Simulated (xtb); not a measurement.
# singlet [C2H8NSi2]+: levels of theory compared

We compute a comparison of 3 runs (GFN2-xTB, GFN0-xTB, GFN1-xTB) of singlet [C2H8NSi2]+. 

The results are computed with xtb 6.7.1.

10 further runs of the same task are left out: 10 set aside as unsound or not needed.

### Step 1. The structure to begin with

The species is [C2H8NSi2]+ (13 atoms), meant as a singlet with charge +1. As SMILES of the parent species, `[H]/N=[C]/[SiH2]C[SiH3]`. The shape is that of a GFN2-xTB optimisation. This is one conformer, not always the lowest. That shape belongs to the parent species and isn't relaxed for this state.

Bond lengths: N1–C2 1.223 Å, C2–Si3 1.852 Å, Si3–C4 1.904 Å, C4–Si5 1.895 Å, N1–H6 1.016 Å, Si3–H7 1.471 Å, Si3–H8 1.468 Å, C4–H9 1.090 Å, C4–H10 1.091 Å, Si5–H11 1.467 Å, Si5–H12 1.464 Å, Si5–H13 1.464 Å. Some angles: N1–C2–Si3 139.7°, C2–Si3–C4 102.6°, Si3–C4–Si5 114.4°, C2–N1–H6 123.6°, C2–Si3–H7 121.6°, C2–Si3–H8 102.4°, C4–Si3–H7 108.9°, C4–Si3–H8 111.8°, Si3–C4–H9 108.9°, Si3–C4–H10 109.4°.

### Step 2. Energy and gradient at GFN2-xTB (run 1)

File .CHRG:

```
1
```

File .UHF:

```
0
```

File coord:

```
$coord angs
    -1.6955400     2.7522300     1.1985100  N
    -1.5147400     1.5721700     0.9334700  C
    -0.1882300     0.2856100     1.0529600  Si
     0.1401400    -0.1447600    -0.7725700  C
     1.2372700    -1.6675400    -1.0316400  Si
    -2.5596000     3.2469100     0.9985900  H
     1.0953400     0.5612700     1.7165500  H
    -0.8714300    -0.8063800     1.7571100  H
    -0.8139900    -0.3071800    -1.2746500  H
     0.5994200     0.7108500    -1.2691400  H
     1.3599700    -1.9533600    -2.4651400  H
     0.6391500    -2.8252000    -0.3632300  H
     2.5722400    -1.4246200    -0.4808400  H
$end
```

Run with:

```sh
$ xtb coord --grad --gfn 2 > xtb.out
```

Log:

```text
* xtb version 6.7.1
[...]
          :  # basis functions                  40          :
[...]
          :  # electrons                        28          :
[...]
          :  Hamiltonian                  GFN2-xTB          :
[...]
          :  net charge                          1          :
          :  unpaired electrons                  0          :
[...]
   *** convergence criteria satisfied after 18 iterations ***
[...]
         ::                     SUMMARY                     ::
         :::::::::::::::::::::::::::::::::::::::::::::::::::::
         :: total energy             -14.202723992822 Eh    ::
         :: gradient norm              0.167808815538 Eh/a0 ::
         :: HOMO-LUMO gap              0.272318837279 eV    ::
         ::.................................................::
         :: SCC energy               -14.398897904659 Eh    ::
         :: -> isotropic ES            0.114290234630 Eh    ::
         :: -> anisotropic ES         -0.007799290209 Eh    ::
         :: -> anisotropic XC          0.013925015493 Eh    ::
         :: -> dispersion             -0.007296000578 Eh    ::
         :: repulsion energy           0.196173911837 Eh    ::
         :: add. restraining           0.000000000000 Eh    ::
         :: total charge               1.000000000000 e     ::
         :::::::::::::::::::::::::::::::::::::::::::::::::::::
[...]
        14        1.9899           -0.5528037             -15.0426 (HOMO)
        15        0.0104           -0.5427962             -14.7702 (LUMO)
[...]
     #   Z          covCN         q      C6AA      α(0)
     1   7          1.775    -0.027    22.447     7.016
     2   6          1.791     0.056    29.783     8.820
     3  14          3.646     0.488    97.853    18.968
     4   6          3.598    -0.252    26.316     7.422
     5  14          3.682     0.469    98.047    18.970
     6   1          0.860     0.301     0.711     1.321
     7   1          0.916     0.019     2.748     2.593
     8   1          0.917    -0.010     3.235     2.813
     9   1          0.925     0.066     2.125     2.279
    10   1          0.925     0.069     2.096     2.264
    11   1          0.917    -0.039     3.845     3.067
    12   1          0.918    -0.071     4.634     3.367
    13   1          0.918    -0.070     4.614     3.359
[...]
          | TOTAL ENERGY              -14.202723992822 Eh   |
          | GRADIENT NORM               0.167808815538 Eh/α |
          | HOMO-LUMO GAP               0.272318837279 eV   |
           -------------------------------------------------
[...]
```

Standard error:

```text
normal termination of xtb
```

Wall time 0.042 s (1 thread of Arm Neoverse N1, shared host).

### Step 3. Energy and gradient at GFN0-xTB (run 2)

.CHRG is that of step 2.

.UHF is that of step 2.

File struc.tmol:

```
$coord
     -3.204106233348      5.200960931979      2.264855657625  n
     -2.862443750016      2.970970721353      1.764002645554  c
     -0.355703148438      0.539724678454      1.989806020186  si
      0.264826219105     -0.273556753801     -1.459945712102  c
      2.338101442216     -3.151193901858     -1.949517059209  si
     -4.836942988592      6.135770651309      1.887061610790  h
      2.069892613348      1.060646581969      3.243809379226  h
     -1.646764036783     -1.523837352376      3.320456670841  h
     -1.538218168184     -0.580486070963     -2.408739404754  h
      1.132739633623      1.343311815690     -2.398327013808  h
      2.569970837707     -3.691315422799     -4.658439458860  h
      1.207818452555     -5.338854247293     -0.686405220248  h
      4.860829126807     -2.692141631664     -0.908655909765  h
$end
```

Run with:

```sh
$ xtb --grad --gfn0 -- struc.tmol > out.txt
```

Log:

```text
* xtb version 6.7.1
[...]
          :  # basis functions                  48          :
[...]
          :  # electrons                        28          :
[...]
 Zeroth order Hamiltonian       ...        0 min,  0.001 sec ( 12.912%)
[...]
         ::                     SUMMARY                     ::
         :::::::::::::::::::::::::::::::::::::::::::::::::::::
         :: total energy             -13.523834420731 Eh    ::
         :: gradient norm              0.152456492648 Eh/a0 ::
         :: HOMO-LUMO gap              2.491944674210 eV    ::
         ::.................................................::
         :: H0 energy                -14.931653491186 Eh    ::
         :: repulsion energy           0.205257680261 Eh    ::
         :: electrostat energy         1.217038919873 Eh    ::
         :: -> Gsolv                   0.000000000000 Eh    ::
         ::    -> Gsasa                0.000000000000 Eh    ::
         ::    -> Gshift               0.000000000000 Eh    ::
         :: dispersion energy         -0.003051944856 Eh    ::
         :: short-range corr.         -0.011425584823 Eh    ::
         :: add. restraining           0.000000000000 Eh    ::
         :: total charge               1.000000000000 e     ::
         :::::::::::::::::::::::::::::::::::::::::::::::::::::
[...]
        14        2.0000           -0.4314638             -11.7407 (HOMO)
        15                         -0.3398865              -9.2488 (LUMO)
[...]
     #   Z          covCN         q      C6AA      α(0)
     1   7          1.775    -0.686    40.664     9.477
     2   6          1.791     0.176    27.446     8.457
     3  14          3.646     0.547   136.093    21.589
     4   6          3.598    -0.669    42.923     9.574
     5  14          3.682     0.530   136.427    21.597
     6   1          0.860     0.489     0.346     0.922
     7   1          0.916     0.025     2.660     2.551
     8   1          0.917     0.010     2.892     2.660
     9   1          0.925     0.261     0.838     1.431
    10   1          0.925     0.271     0.802     1.400
    11   1          0.917     0.025     2.656     2.549
    12   1          0.918     0.009     2.915     2.670
    13   1          0.918     0.012     2.860     2.645
[...]
          | TOTAL ENERGY              -13.523834420731 Eh   |
          | GRADIENT NORM               0.152456492648 Eh/α |
          | HOMO-LUMO GAP               2.491944674210 eV   |
           -------------------------------------------------
[...]
```

Standard error:

```text
normal termination of xtb
```

Run time: 0.034 s. Hardware: 1 thread of Arm Neoverse N1, shared host.

### Step 4. Energy and gradient at GFN1-xTB (run 3)

File mol.xyz:

```xyz
13

N     -1.695540     2.752230     1.198510
C     -1.514740     1.572170     0.933470
Si    -0.188230     0.285610     1.052960
C      0.140140    -0.144760    -0.772570
Si     1.237270    -1.667540    -1.031640
H     -2.559600     3.246910     0.998590
H      1.095340     0.561270     1.716550
H     -0.871430    -0.806380     1.757110
H     -0.813990    -0.307180    -1.274650
H      0.599420     0.710850    -1.269140
H      1.359970    -1.953360    -2.465140
H      0.639150    -2.825200    -0.363230
H      2.572240    -1.424620    -0.480840
```

Run with:

```sh
$ xtb mol.xyz --json --gfn 1 -c 1 --grad > run.log 2> xtb.err
```

Log:

```text
* xtb version 6.7.1
[...]
          :  # basis functions                  48          :
[...]
          :  # electrons                        28          :
[...]
          :  Hamiltonian                  GFN1-xTB          :
[...]
          :  net charge                          1          :
          :  unpaired electrons                  0          :
[...]
   *** convergence criteria satisfied after 12 iterations ***
[...]
         ::                     SUMMARY                     ::
         :::::::::::::::::::::::::::::::::::::::::::::::::::::
         :: total energy             -14.907811475304 Eh    ::
         :: gradient norm              0.148836542067 Eh/a0 ::
         :: HOMO-LUMO gap              0.638904267463 eV    ::
         ::.................................................::
         :: SCC energy               -15.091761027776 Eh    ::
         :: -> electrostatic           0.105303893570 Eh    ::
         :: repulsion energy           0.188851081792 Eh    ::
         :: dispersion energy         -0.004901529320 Eh    ::
         :: halogen bond corr.         0.000000000000 Eh    ::
         :: add. restraining           0.000000000000 Eh    ::
         :: total charge               1.000000000001 e     ::
         :::::::::::::::::::::::::::::::::::::::::::::::::::::
[...]
        14        2.0000           -0.5911994             -16.0874 (HOMO)
        15        0.0000           -0.5677201             -15.4485 (LUMO)
[...]
     #   Z sym  total        # sym  WBO       # sym  WBO       # sym  WBO
 ---------------------------------------------------------------------------
     1   7      3.486 --     2      2.478     6      0.820     3      0.103
     2   6      3.537 --     1      2.478     3      0.851
     3  14      4.125 --     4      1.084     8      0.900     7      0.883
                             2      0.851     5      0.144     1      0.103
     4   6      3.949 --     3      1.084     5      0.905     9      0.873
                            10      0.869
     5  14      3.921 --    13      0.920    11      0.918    12      0.914
                             4      0.905     3      0.144
     6   1      0.884 --     1      0.820
     7   1      0.993 --     3      0.883
     8   1      0.991 --     3      0.900
     9   1      0.988 --     4      0.873
    10   1      0.987 --     4      0.869
[...]
          | TOTAL ENERGY              -14.907811475304 Eh   |
          | GRADIENT NORM               0.148836542067 Eh/α |
          | HOMO-LUMO GAP               0.638904267463 eV   |
           -------------------------------------------------
[...]
```

Standard error:

```text
normal termination of xtb
```

It took 0.042 s on 1 thread of Arm Neoverse N1, shared host.

### Step 5. The series

```csv
run,level,energy (Eh),HOMO energy (eV),LUMO energy (eV),HOMO–LUMO gap (eV),wall time
1,GFN2-xTB,-14.202724,-15.04,-14.77,0.27,0.042 s
2,GFN0-xTB,-13.523834,-11.74,-9.25,2.49,0.034 s
3,GFN1-xTB,-14.907811,-16.09,-15.45,0.64,0.042 s
```

### Step 6. Outcome

```
                       quantity          value
            run 3: total energy   -14.90781 Eh
             run 3: HOMO energy      -16.09 eV
             run 3: LUMO energy      -15.45 eV
           run 3: HOMO–LUMO gap        0.64 eV
       run 3: dispersion energy  -12.87 kJ/mol
run 3: largest force on an atom     5.013 eV/Å
```

What this shows: The HOMO–LUMO gap runs from 0.27 eV (GFN2-xTB) to 2.49 eV (GFN0-xTB). Force-field and semi-empirical energies have zeros of their own, so their totals don't compare. All runs together took 0.12 s, the longest 0.042 s.
